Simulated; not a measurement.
**Exchange and kinetic functionals tested on atomic densities: Hf⁴⁺, Gd³⁺, Se⁴⁺, Bk⁴⁺, Tc**

Aim: take each self-consistent density and evaluate many functionals on it, against the exact exchange and kinetic energies of the same orbitals. Every spin shell is full or empty, so the densities are truly spherical.

Program: a radial shooting solver on a logarithmic mesh, Libxc functionals. Level of theory: non-relativistic Kohn-Sham, r2SCAN, spin-polarised, spherical densities, point nucleus; open shells are filled with parallel spins first. These are calculated values, not measurements, unless marked.

## (1) What is computed

```
species : Hf⁴⁺ ([Xe] 4f14), Gd³⁺ ([Xe] 4f7), Se⁴⁺ ([Ar] 3d10 4s2), Bk⁴⁺ ([Rn] 5f7), Tc ([Kr] 4d5 5s2)
```

In the logs a row gives level, spin channel, occupation and eigenvalue; Etot, Ekin, Encl (electron-nucleus), Eh (Hartree) and Exc are energies, all in hartree; err is the last residual, it the number of iterations.

## (2) Hf⁴⁺, [Xe] 4f14

Settings of this run:

```text
Z 72
configuration [Xe] 4f14
relativity non-relativistic
functional r2scan,r2scan
spin polarised
nucleus point
```

Log:

```text
1s      1   1.0000       -2216.66275198
2s      1   1.0000        -364.06322287
2p      1   3.0000        -348.37366018
3s      1   1.0000         -83.67299861
3p      1   3.0000         -76.45989361
3d      1   5.0000         -63.04856280
4s      1   1.0000         -17.74849597
4p      1   3.0000         -14.74759565
4d      1   5.0000          -9.31908212
4f      1   7.0000          -2.37318579
5s      1   1.0000          -3.58150434
5p      1   3.0000          -2.72938365
1s      2   1.0000       -2216.66275198
2s      2   1.0000        -364.06322287
2p      2   3.0000        -348.37366018
3s      2   1.0000         -83.67299861
3p      2   3.0000         -76.45989361
3d      2   5.0000         -63.04856280
4s      2   1.0000         -17.74849597
4p      2   3.0000         -14.74759565
4d      2   5.0000          -9.31908212
4f      2   7.0000          -2.37318579
5s      2   1.0000          -3.58150434
5p      2   3.0000          -2.72938365
Etot -14322.673176126951
Ekin 14318.903885634107
Encl -34006.22126145482
Eh 5657.143008621822
Exc -292.4988089280621
err 6.90228196941541e-07
it 13
```

4f is the highest filled level (-64.578 eV). Exact exchange of these orbitals: -288.369 hartree.

Radial moments (bohr):

```tsv
level	occupation	energy (eV)	<r>	outermost maximum (interpolated)	90 % within	nodes
3p	6	-2080.6	0.2166	0.198	0.323	1
3d	10	-1715.6	0.1905	0.156	0.295	0
4s	2	-482.96	0.5075	0.473	0.728	3
4p	6	-401.30	0.5164	0.475	0.750	2
4d	10	-253.59	0.5378	0.474	0.806	1
5s	2	-97.458	1.224	1.10	1.75	4
5p	6	-74.270	1.344	1.19	1.95	3
4f	14	-64.578	0.6452	0.449	1.08	0
```

Radial density 4πr²ρ:

```tsv
r (bohr)	4πr²ρ (e/bohr)
0.000797	1.898
0.00121	4.110
0.00183	8.635
0.00277	17.32
0.00421	32.41
0.00638	54.62
0.00967	78.87
0.0147	92.08
0.0222	86.84
0.0337	87.69
0.0510	117.6
0.0774	121.5
0.117	101.8
0.178	115.4
0.270	68.10
0.409	69.08
0.619	48.58
0.939	17.73
1.41	8.532
2.14	1.356
3.24	0.03178
```

## (3) Gd³⁺, [Xe] 4f7

Settings of this run:

```text
Z 64
configuration [Xe] 4f7
relativity non-relativistic
functional r2scan,r2scan
spin polarised
nucleus point
```

Log:

```text
1s      1   1.0000       -1733.47787299
2s      1   1.0000        -277.58854860
2p      1   3.0000        -263.97581295
3s      1   1.0000         -62.26857103
3p      1   3.0000         -56.20441922
3d      1   5.0000         -44.93197510
4s      1   1.0000         -13.29531586
4p      1   3.0000         -10.90283229
4d      1   5.0000          -6.65048687
4f      1   7.0000          -1.48272165
5s      1   1.0000          -2.59787515
5p      1   3.0000          -1.92499137
1s      2   1.0000       -1733.47763895
2s      2   1.0000        -277.58799649
2p      2   3.0000        -263.97509907
3s      2   1.0000         -62.11170752
3p      2   3.0000         -56.06032115
3d      2   5.0000         -44.82692659
4s      2   1.0000         -12.99399671
4p      2   3.0000         -10.59946729
4d      2   5.0000          -6.34510969
4f      2   0.0000          -1.20189824
5s      2   1.0000          -2.48114492
5p      2   3.0000          -1.83448194
Etot -10822.727413622064
Ekin 10819.566465337144
Encl -25622.117161944203
Eh 4219.054185219118
Exc -239.2309022341238
err 2.0701127461861835e-06
it 12
```

The top filled level is 4f up, -40.347 eV. Exact exchange of these orbitals: -235.840 hartree.

## (4) Se⁴⁺, [Ar] 3d10 4s2

Settings of this run:

```text
Z 34
configuration [Ar] 3d10 4s2
relativity non-relativistic
functional r2scan,r2scan
spin polarised
nucleus point
```

Log:

```text
1s      1   1.0000        -455.19398726
2s      1   1.0000         -59.78538156
2p      1   3.0000         -53.80225449
3s      1   1.0000          -9.67344556
3p      1   3.0000          -7.58931795
3d      1   5.0000          -3.92073899
4s      1   1.0000          -2.24431144
1s      2   1.0000        -455.19398726
2s      2   1.0000         -59.78538156
2p      2   3.0000         -53.80225449
3s      2   1.0000          -9.67344556
3p      2   3.0000          -7.58931795
3d      2   5.0000          -3.92073899
4s      2   1.0000          -2.24431144
Etot -2397.6424080193615
Ekin 2396.296762938542
Encl -5677.466475305268
Eh 969.1905030097623
Exc -85.66319866239739
err 5.280074194240409e-07
it 13
```

The top filled level is 4s, -61.071 eV. Exact exchange of these orbitals: -84.1241 hartree.

## (5) Bk⁴⁺, [Rn] 5f7

Settings of this run:

```text
Z 97
configuration [Rn] 5f7
relativity non-relativistic
functional r2scan,r2scan
spin polarised
nucleus point
```

Log:

```text
1s      1   1.0000       -4126.36194997
2s      1   1.0000        -726.02359105
2p      1   3.0000        -703.50361651
3s      1   1.0000        -187.82191673
3p      1   3.0000        -176.70398202
3d      1   5.0000        -155.95453870
4s      1   1.0000         -50.14801565
4p      1   3.0000         -44.89189114
4d      1   5.0000         -35.08580127
4f      1   7.0000         -21.47706951
5s      1   1.0000         -12.40416593
5p      1   3.0000         -10.28946052
5d      1   5.0000          -6.54948174
5f      1   7.0000          -2.15631367
6s      1   1.0000          -2.95253870
6p      1   3.0000          -2.30986142
1s      2   1.0000       -4126.36197248
2s      2   1.0000        -726.02191381
2p      2   3.0000        -703.50252373
3s      2   1.0000        -187.74705010
3p      2   3.0000        -176.63671011
3d      2   5.0000        -155.90774857
4s      2   1.0000         -50.13844825
4p      2   3.0000         -44.87860915
4d      2   5.0000         -35.06244671
4f      2   7.0000         -21.42749481
5s      2   1.0000         -12.18407913
5p      2   3.0000         -10.05839891
5d      2   5.0000          -6.30053727
5f      2   0.0000          -1.91585237
6s      2   1.0000          -2.82758102
6p      2   3.0000          -2.21394545
Etot -29102.008580138077
Ekin 29096.56999730531
Encl -68892.34268068199
Eh 11168.035709744498
Exc -474.2716065058956
err 1.0596384017624284e-06
it 12
```

The top filled level is 5f up, -58.676 eV. Exact exchange of these orbitals: -469.316 hartree.

## (6) Tc, [Kr] 4d5 5s2

Settings of this run:

```text
Z 43
configuration [Kr] 4d5 5s2
relativity non-relativistic
functional r2scan,r2scan
spin polarised
nucleus point
```

Log:

```text
1s      1   1.0000        -748.27916305
2s      1   1.0000        -105.34992144
2p      1   3.0000         -97.15980913
3s      1   1.0000         -18.47250560
3p      1   3.0000         -15.27157984
3d      1   5.0000          -9.42881439
4s      1   1.0000          -2.68637817
4p      1   3.0000          -1.75234702
4d      1   5.0000          -0.33083399
5s      1   1.0000          -0.20136086
1s      2   1.0000        -748.28007423
2s      2   1.0000        -105.31421513
2p      2   3.0000         -97.13476070
3s      2   1.0000         -18.46368804
3p      2   3.0000         -15.25819614
3d      2   5.0000          -9.40140508
4s      2   1.0000          -2.52978693
4p      2   3.0000          -1.58413142
4d      2   0.0000          -0.16013821
5s      2   1.0000          -0.15393936
Etot -4206.872455679623
Ekin 4204.96334495113
Encl -10011.347315147625
Eh 1725.9485694566513
Exc -126.43705493977996
err 3.38689297803023e-06
it 16
```

5s down is the highest filled level (-4.189 eV). Exact exchange of these orbitals: -124.339 hartree.

## (7) What came out

```tsv
error in magnitude (%)	Hf⁴⁺	Gd³⁺	Se⁴⁺	Bk⁴⁺	Tc
exchange, LDA	-3.85	-4.23	-5.64	-3.52	-5.17
exchange, revPBE	-0.09	-0.18	-0.12	-0.28	-0.26
exchange, RPBE	-0.05	-0.14	-0.04	-0.25	-0.20
exchange, PW91	+0.21	+0.11	+0.10	+0.01	+0.01
exchange, OPTX	+1.93	+1.66	+0.93	+2.09	+1.06
exchange, WC	-0.50	-0.65	-0.93	-0.60	-0.91
exchange, revTPSS	-0.75	-0.84	-0.72	-0.91	-0.88
exchange, SCAN	+0.20	+0.18	+0.29	-0.01	+0.21
exchange, r2SCAN	-0.03	-0.07	+0.03	-0.24	-0.06
kinetic, Thomas-Fermi	-4.83	-4.98	-6.01	-4.32	-5.52
kinetic, APBEK	+0.00	+0.04	+0.10	+0.07	+0.16
kinetic, revAPBEK	+0.15	+0.20	+0.32	+0.19	+0.35
kinetic, Perdew 92	-0.73	-0.72	-0.73	-0.62	-0.65
kinetic, Thakkar	-0.79	-0.72	-0.48	-0.81	-0.49
kinetic, Pearson	-0.91	-0.91	-1.12	-0.76	-0.94
kinetic, LKT	+16.56	+17.40	+22.39	+14.83	+20.39
kinetic, PG1	+12.91	+13.60	+17.72	+11.55	+16.06
kinetic, Ernzerhof	-0.52	-0.48	-0.38	-0.44	-0.36
```

Negative means that the magnitude is too small. For exchange the mean absolute error is least for r2SCAN (0.09 %) and largest for LDA (4.48 %). Among the orbital-free kinetic functionals APBEK (0.07 %) does best and LKT (18.31 %) worst. The functionals are evaluated on one density each, not self-consistently.

Time and hardware: 5 timed runs behind this took 0.32 to 0.5 s of wall time each (median 0.4 s), on one thread (processor not recorded).
